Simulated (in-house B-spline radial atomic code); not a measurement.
# Ra⁶⁸⁺: binding energies from hole states

Aim: binding energies of the shells of Ra⁶⁸⁺, from runs with electrons taken out, set against the orbital energies of the parent.

Program: in-house B-spline radial atomic code version 1. Level of theory: Dirac-Hartree-Fock, average of configuration, Fermi nucleus, basis-set limit. These are calculated values, not measurements, unless marked.

## 1. What is computed

| Item | Value |
| --- | --- |
| element | radium (Z = 88) |
| charge | +68 |
| electrons | 20 |
| configuration | [Ar] 3d2 |
| Hamiltonian | Dirac-Coulomb |
| nucleus | Fermi, rms radius 5.721 fm |

Outer shells as boxes (Hund's rule):

[Ar] 3d2
```
[Ar] core
3d [↑ ][↑ ][  ][  ][  ]
```

The boxes draw the filling by Hund's rule, which heavy ions in jj coupling don't follow; these runs average over all states of the configuration.

Input settings:

```ini
Z = 88
electrons = 20.0
configuration = [Ar] 3d2
hamiltonian = dirac
method = hf
spin_polarised = False
nucleus = fermi
rms_radius = 5.7211
mass_number = 226
atomic_mass = 226.025408186
speed_of_light = 137.035999084
```

The reference is known from an earlier run: -19847.055541 hartree in all. Up to eight levels, counted from the top:

| orbital | occupation | energy (eV) | <r> (bohr) |
| --- | --- | --- | --- |
| 2s1/2 | 2 | -24657.5 | 0.05998 |
| 2p1/2 | 2 | -23951.3 | 0.04887 |
| 2p3/2 | 4 | -20827.8 | 0.05828 |
| 3s1/2 | 2 | -9532.03 | 0.1492 |
| 3p1/2 | 2 | -9238.97 | 0.1398 |
| 3p3/2 | 4 | -8430.16 | 0.1544 |
| 3d3/2 | 0.8 | -8085.03 | 0.1318 |
| 3d5/2 | 1.2 | -7910.57 | 0.1362 |

## 2. The 1s hole

The settings differ from step 1 so:

```diff
@@ -1,4 +1,4 @@
 Z = 88
-electrons = 20.0
-configuration = [Ar] 3d2
+electrons = 19.0
+configuration = 1s1 2s2 2p6 3s2 3p6 3d2
 hamiltonian = dirac
```

From the run's result record (rounded, not every field):

```text
status: converged
iterations: 7
energy [hartree]: {"total": -15803.3050102, "kinetic": 19346.5120904, "nuclear": -36752.9825248, "coulomb": 1760.1443791, "exact_exchange": -156.978954919}
breit [hartree]: {"gaunt": 13.84739, "retardation": -1.717854, "frequency_dependence": -0.4105975}
qed [hartree]: {"self_energy": 17.27697, "uehling": -3.91527, "wichmann_kroll": 0.197624}
recoil [hartree]: 0.02866486
total_with_corrections [hartree]: -15777.9980796
orbitals [hartree, bohr; first row names the columns]:
  - ["name", "occ", "eps", "<r>"]
  - ["1s1/2", 1.0, -4108.0903, 0.014534]
  - ["2s1/2", 2.0, -925.5769, 0.059427]
  - ["2p1/2", 2.0, -904.31758, 0.048188]
  - ["2p3/2", 4.0, -784.80363, 0.057616]
  - ["3s1/2", 2.0, -359.01173, 0.14762]
  - ["3p1/2", 2.0, -349.29253, 0.13781]
  - ["3p3/2", 4.0, -318.28543, 0.15241]
  - ["3d3/2", 0.8, -305.70336, 0.12991]
  - ["3d5/2", 1.2, -298.94407, 0.13434]
sum_r [bohr^k]: {"-1": 417.7094, "1": 1.905877, "2": 0.2734223}
energy_minus_base [hartree]: 4043.75053
energy_minus_base_with_corrections [hartree]: 4020.50815
```

Run time: 0.41 s. Hardware: 1 thread, shared host.

energy_minus_base is the energy less that of the reference run.

Radial density 4πr²n(r) and radial functions P(r) = rR(r):

| r (bohr) | 4πr²n | 1s1/2 | 3d5/2 |
| --- | --- | --- | --- |
| 0.00100 | 10.83 | 2.5586 | 0.0001 |
| 0.00140 | 16.95 | 3.2012 | 0.0001 |
| 0.00194 | 25.44 | 3.9238 | 0.0004 |
| 0.00271 | 37.08 | 4.7416 | 0.0010 |
| 0.00376 | 50.89 | 5.5608 | 0.0025 |
| 0.00524 | 65.36 | 6.3011 | 0.0064 |
| 0.00729 | 76.58 | 6.7828 | 0.0158 |
| 0.0101 | 81.24 | 6.8096 | 0.0379 |
| 0.0141 | 81.57 | 6.1978 | 0.0899 |
| 0.0196 | 89.89 | 4.9347 | 0.2022 |
| 0.0273 | 119.4 | 3.2536 | 0.4310 |
| 0.0380 | 153.0 | 1.6597 | 0.8465 |
| 0.0529 | 142.0 | 0.5970 | 1.4907 |
| 0.0735 | 91.00 | 0.1372 | 2.2580 |
| 0.102 | 77.44 | 0.0175 | 2.7984 |
| 0.142 | 83.00 | -0.0013 | 2.6374 |
| 0.198 | 39.88 | -0.0024 | 1.6929 |
| 0.276 | 5.574 | -0.0009 | 0.6380 |
| 0.383 | 0.1638 | -0.0001 | 0.1177 |
| 0.533 | 0.0005491 | 0.0000 | 0.0077 |

On the record's full grid the radial density has clear maxima near r = 0.045, 0.12 bohr.

X-ray form factor of the spherical density:

| sinθ/λ (1/Å) | f (electrons) |
| --- | --- |
| 0 | 19.000 |
| 0.1 | 18.980 |
| 0.2 | 18.920 |
| 0.3 | 18.820 |
| 0.4 | 18.681 |
| 0.6 | 18.294 |
| 0.8 | 17.771 |
| 1 | 17.130 |
| 1.4 | 15.581 |
| 1.8 | 13.831 |
| 2.5 | 10.799 |
| 4 | 6.413 |
| 6 | 4.246 |

## 3. The 2s hole

The settings differ from step 2 so:

```diff
@@ -2,3 +2,3 @@
 electrons = 19.0
-configuration = 1s1 2s2 2p6 3s2 3p6 3d2
+configuration = 1s2 2s1 2p6 3s2 3p6 3d2
 hamiltonian = dirac
```

From the record:

```text
status: converged
iterations: 7
energy [hartree]: {"total": -18941.3154921, "kinetic": 23323.6399954, "nuclear": -43973.0911159, "coulomb": 1909.76555807, "exact_exchange": -201.629929632}
breit [hartree]: {"gaunt": 28.63987, "retardation": -2.795114, "frequency_dependence": -0.8002657}
qed [hartree]: {"self_energy": 26.09301, "uehling": -6.110473, "wichmann_kroll": 0.3094013}
recoil [hartree]: 0.03062148
total_with_corrections [hartree]: -18895.9484402
orbitals [hartree, bohr; first row names the columns]:
  - ["name", "occ", "eps", "<r>"]
  - ["1s1/2", 2.0, -4064.6532, 0.014562]
  - ["2s1/2", 1.0, -920.504, 0.059914]
  - ["2p1/2", 2.0, -894.41601, 0.048647]
  - ["2p3/2", 4.0, -778.42341, 0.058003]
  - ["3s1/2", 2.0, -357.49033, 0.1481]
  - ["3p1/2", 2.0, -347.46088, 0.13856]
  - ["3p3/2", 4.0, -317.10933, 0.15298]
  - ["3d3/2", 0.8, -305.25169, 0.13025]
  - ["3d5/2", 1.2, -298.58559, 0.13462]
sum_r [bohr^k]: {"-1": 499.7901, "1": 1.869344, "2": 0.2716929}
energy_minus_base [hartree]: 905.740049
energy_minus_base_with_corrections [hartree]: 902.55779
```

Run time: 0.36 s. Hardware: 1 thread, shared host.

## 4. The 2p1/2 hole

In configurations, a minus sign after the shell means j = l − 1/2 and a plus sign j = l + 1/2; the count of electrons follows.

The settings differ from step 3 so:

```diff
@@ -2,3 +2,3 @@
 electrons = 19.0
-configuration = 1s2 2s1 2p6 3s2 3p6 3d2
+configuration = 1s2 2s2 2p-1 2p+4 3s2 3p6 3d2
 hamiltonian = dirac
```

From the record:

```text
status: converged
iterations: 7
energy [hartree]: {"total": -18967.3980507, "kinetic": 23366.5649331, "nuclear": -44017.8320863, "coulomb": 1886.22552837, "exact_exchange": -202.356425913}
breit [hartree]: {"gaunt": 27.38544, "retardation": -2.670071, "frequency_dependence": -0.7906231}
qed [hartree]: {"self_energy": 27.66883, "uehling": -6.468838, "wichmann_kroll": 0.3260749}
recoil [hartree]: 0.03267167
total_with_corrections [hartree]: -18921.9145668
orbitals [hartree, bohr; first row names the columns]:
  - ["name", "occ", "eps", "<r>"]
  - ["1s1/2", 2.0, -4069.2886, 0.014551]
  - ["2s1/2", 2.0, -920.37167, 0.059727]
  - ["2p1/2", 1.0, -897.92337, 0.048779]
  - ["2p3/2", 4.0, -780.73763, 0.057908]
  - ["3s1/2", 2.0, -357.9804, 0.14804]
  - ["3p1/2", 2.0, -347.42948, 0.13839]
  - ["3p3/2", 4.0, -317.43966, 0.15283]
  - ["3d3/2", 0.8, -305.23177, 0.13025]
  - ["3d5/2", 1.2, -298.80889, 0.13447]
sum_r [bohr^k]: {"-1": 500.3049, "1": 1.878699, "2": 0.2725248}
energy_minus_base [hartree]: 879.65749
energy_minus_base_with_corrections [hartree]: 876.591663
```

It took 0.36 s on 1 thread, shared host.

## 5. The 2p3/2 hole

The settings differ from step 4 so:

```diff
@@ -2,3 +2,3 @@
 electrons = 19.0
-configuration = 1s2 2s2 2p-1 2p+4 3s2 3p6 3d2
+configuration = 1s2 2s2 2p-2 2p+3 3s2 3p6 3d2
 hamiltonian = dirac
```

From the record:

```text
status: converged
iterations: 7
energy [hartree]: {"total": -19082.0649975, "kinetic": 23791.0723771, "nuclear": -44576.2138087, "coulomb": 1908.58966139, "exact_exchange": -205.513227288}
breit [hartree]: {"gaunt": 28.57033, "retardation": -2.663353, "frequency_dependence": -0.6165396}
qed [hartree]: {"self_energy": 27.6308, "uehling": -6.520623, "wichmann_kroll": 0.3291414}
recoil [hartree]: 0.0319762
total_with_corrections [hartree]: -19035.3032594
orbitals [hartree, bohr; first row names the columns]:
  - ["name", "occ", "eps", "<r>"]
  - ["1s1/2", 2.0, -4064.6179, 0.014557]
  - ["2s1/2", 2.0, -919.16005, 0.059776]
  - ["2p1/2", 2.0, -895.51196, 0.048644]
  - ["2p3/2", 3.0, -779.72637, 0.058196]
  - ["3s1/2", 2.0, -357.74938, 0.14813]
  - ["3p1/2", 2.0, -347.54801, 0.13853]
  - ["3p3/2", 4.0, -317.03956, 0.15282]
  - ["3d3/2", 0.8, -305.34483, 0.13019]
  - ["3d5/2", 1.2, -298.50059, 0.13466]
sum_r [bohr^k]: {"-1": 506.6507, "1": 1.870894, "2": 0.2718447}
energy_minus_base [hartree]: 764.990543
energy_minus_base_with_corrections [hartree]: 763.202971
```

Run time: 0.36 s. Hardware: 1 thread, shared host.

## 6. The 3s hole

The settings differ from step 5 so:

```diff
@@ -2,3 +2,3 @@
 electrons = 19.0
-configuration = 1s2 2s2 2p-2 2p+3 3s2 3p6 3d2
+configuration = 1s2 2s2 2p6 3s1 3p6 3d2
 hamiltonian = dirac
```

From the record:

```text
status: converged
iterations: 7
energy [hartree]: {"total": -19496.8147981, "kinetic": 24122.1046101, "nuclear": -45409.5391959, "coulomb": 2007.399286, "exact_exchange": -216.779498302}
breit [hartree]: {"gaunt": 30.16238, "retardation": -2.912714, "frequency_dependence": -0.7838025}
qed [hartree]: {"self_energy": 27.3454, "uehling": -6.406304, "wichmann_kroll": 0.3237552}
recoil [hartree]: 0.03156867
total_with_corrections [hartree]: -19449.0545196
orbitals [hartree, bohr; first row names the columns]:
  - ["name", "occ", "eps", "<r>"]
  - ["1s1/2", 2.0, -4053.9867, 0.014562]
  - ["2s1/2", 2.0, -913.31459, 0.059982]
  - ["2p1/2", 2.0, -887.8497, 0.04883]
  - ["2p3/2", 4.0, -772.83499, 0.058218]
  - ["3s1/2", 1.0, -356.22305, 0.14869]
  - ["3p1/2", 2.0, -344.99461, 0.13928]
  - ["3p3/2", 4.0, -314.98958, 0.15378]
  - ["3d3/2", 0.8, -303.08819, 0.13114]
  - ["3d5/2", 1.2, -296.59327, 0.13548]
sum_r [bohr^k]: {"-1": 516.1183, "1": 1.789472, "2": 0.2532809}
energy_minus_base [hartree]: 350.240743
energy_minus_base_with_corrections [hartree]: 349.451711
```

Wall time 0.36 s (1 thread, shared host).

## 7. The 3p1/2 hole

The settings differ from step 6 so:

```diff
@@ -2,3 +2,3 @@
 electrons = 19.0
-configuration = 1s2 2s2 2p6 3s1 3p6 3d2
+configuration = 1s2 2s2 2p6 3s2 3p-1 3p+4 3d2
 hamiltonian = dirac
```

From the record:

```text
status: converged
iterations: 7
energy [hartree]: {"total": -19507.5999278, "kinetic": 24138.4740666, "nuclear": -45427.7007852, "coulomb": 1999.52321206, "exact_exchange": -217.896421245}
breit [hartree]: {"gaunt": 29.85832, "retardation": -2.878538, "frequency_dependence": -0.7883523}
qed [hartree]: {"self_energy": 27.74302, "uehling": -6.497006, "wichmann_kroll": 0.3279179}
recoil [hartree]: 0.03226455
total_with_corrections [hartree]: -19459.8023048
orbitals [hartree, bohr; first row names the columns]:
  - ["name", "occ", "eps", "<r>"]
  - ["1s1/2", 2.0, -4055.019, 0.01456]
  - ["2s1/2", 2.0, -914.05259, 0.059919]
  - ["2p1/2", 2.0, -888.05637, 0.048872]
  - ["2p3/2", 4.0, -773.39707, 0.058201]
  - ["3s1/2", 2.0, -355.76363, 0.14874]
  - ["3p1/2", 1.0, -345.85879, 0.13915]
  - ["3p3/2", 4.0, -315.52017, 0.15367]
  - ["3d3/2", 0.8, -302.97896, 0.13106]
  - ["3d5/2", 1.2, -296.89924, 0.13542]
sum_r [bohr^k]: {"-1": 516.3263, "1": 1.798168, "2": 0.255782}
energy_minus_base [hartree]: 339.455613
energy_minus_base_with_corrections [hartree]: 338.703925
```

It took 0.35 s on 1 thread, shared host.

## 8. The 3p3/2 hole

The settings differ from step 7 so:

```diff
@@ -2,3 +2,3 @@
 electrons = 19.0
-configuration = 1s2 2s2 2p6 3s2 3p-1 3p+4 3d2
+configuration = 1s2 2s2 2p6 3s2 3p-2 3p+3 3d2
 hamiltonian = dirac
```

From the record:

```text
status: converged
iterations: 7
energy [hartree]: {"total": -19537.3054733, "kinetic": 24248.6352891, "nuclear": -45577.3110703, "coulomb": 2010.20809739, "exact_exchange": -218.837789496}
breit [hartree]: {"gaunt": 30.13439, "retardation": -2.876143, "frequency_dependence": -0.7356049}
qed [hartree]: {"self_energy": 27.73879, "uehling": -6.512518, "wichmann_kroll": 0.3288229}
recoil [hartree]: 0.03201405
total_with_corrections [hartree]: -19489.19572
orbitals [hartree, bohr; first row names the columns]:
  - ["name", "occ", "eps", "<r>"]
  - ["1s1/2", 2.0, -4053.7519, 0.014561]
  - ["2s1/2", 2.0, -913.42433, 0.059936]
  - ["2p1/2", 2.0, -887.79625, 0.048827]
  - ["2p3/2", 4.0, -772.6048, 0.058271]
  - ["3s1/2", 2.0, -355.48137, 0.14878]
  - ["3p1/2", 2.0, -345.24111, 0.1393]
  - ["3p3/2", 3.0, -315.34905, 0.1537]
  - ["3d3/2", 0.8, -303.04033, 0.13117]
  - ["3d5/2", 1.2, -296.37219, 0.13549]
sum_r [bohr^k]: {"-1": 518.0266, "1": 1.784512, "2": 0.2512941}
energy_minus_base [hartree]: 309.750068
energy_minus_base_with_corrections [hartree]: 309.31051
```

Run time: 0.36 s. Hardware: 1 thread, shared host.

## 9. The 3d hole

The settings differ from step 8 so:

```diff
@@ -2,3 +2,3 @@
 electrons = 19.0
-configuration = 1s2 2s2 2p6 3s2 3p-2 3p+3 3d2
+configuration = 1s2 2s2 2p6 3s2 3p6 3d1
 hamiltonian = dirac
```

From the record:

```text
status: converged
iterations: 7
energy [hartree]: {"total": -19553.8549079, "kinetic": 24275.3216334, "nuclear": -45612.1593296, "coulomb": 2007.44054512, "exact_exchange": -224.457756859}
breit [hartree]: {"gaunt": 30.36885, "retardation": -2.913185, "frequency_dependence": -0.7757456}
qed [hartree]: {"self_energy": 27.80271, "uehling": -6.512962, "wichmann_kroll": 0.3288855}
recoil [hartree]: 0.03220034
total_with_corrections [hartree]: -19505.5241523
orbitals [hartree, bohr; first row names the columns]:
  - ["name", "occ", "eps", "<r>"]
  - ["1s1/2", 2.0, -4053.6379, 0.014563]
  - ["2s1/2", 2.0, -914.08742, 0.059939]
  - ["2p1/2", 2.0, -888.25488, 0.048834]
  - ["2p3/2", 4.0, -773.33281, 0.058216]
  - ["3s1/2", 2.0, -356.21396, 0.14867]
  - ["3p1/2", 2.0, -345.58287, 0.13921]
  - ["3p3/2", 4.0, -315.57088, 0.15365]
  - ["3d3/2", 0.4, -303.60313, 0.13101]
  - ["3d5/2", 0.6, -297.10332, 0.13534]
sum_r [bohr^k]: {"-1": 518.4226, "1": 1.803522, "2": 0.2576886}
energy_minus_base [hartree]: 293.200633
energy_minus_base_with_corrections [hartree]: 292.982078
```

Run time: 0.34 s. Hardware: 1 thread, shared host.

## 10. Results

| hole | ΔSCF (eV) | with Breit, QED, recoil (eV) | −ε of the parent (eV) | −ε less ΔSCF (eV) |
| --- | --- | --- | --- | --- |
| 1s | 110036.1 | 109403.6 | 110078.9 | 42.82 |
| 2s | 24646.4 | 24559.8 | 24657.5 | 11.07 |
| 2p1/2 | 23936.7 | 23853.3 | 23951.3 | 14.59 |
| 2p3/2 | 20816.5 | 20767.8 | 20827.8 | 11.30 |
| 3s | 9530.54 | 9509.07 | 9532.03 | 1.50 |
| 3p1/2 | 9237.06 | 9216.60 | 9238.97 | 1.91 |
| 3p3/2 | 8428.73 | 8416.77 | 8430.16 | 1.43 |
| 3d | 7978.40 | 7972.45 | - | - |

Koopmans' values overshoot, as they freeze the orbitals; relaxation lowers the cost by 42.8 eV for 1s and 1.43 eV for 3p3/2. The difference of the 1s and 2p3/2 holes gives a Kα1 line at 88635.8 eV for this charge state (with Breit, QED and recoil). The spin-orbit splitting of the 2p hole is 3085.46 eV with those corrections. A dash stands where an open shell is averaged over j, so that no single parent level belongs to the hole. Values are for the free ion, measured from the vacuum level.
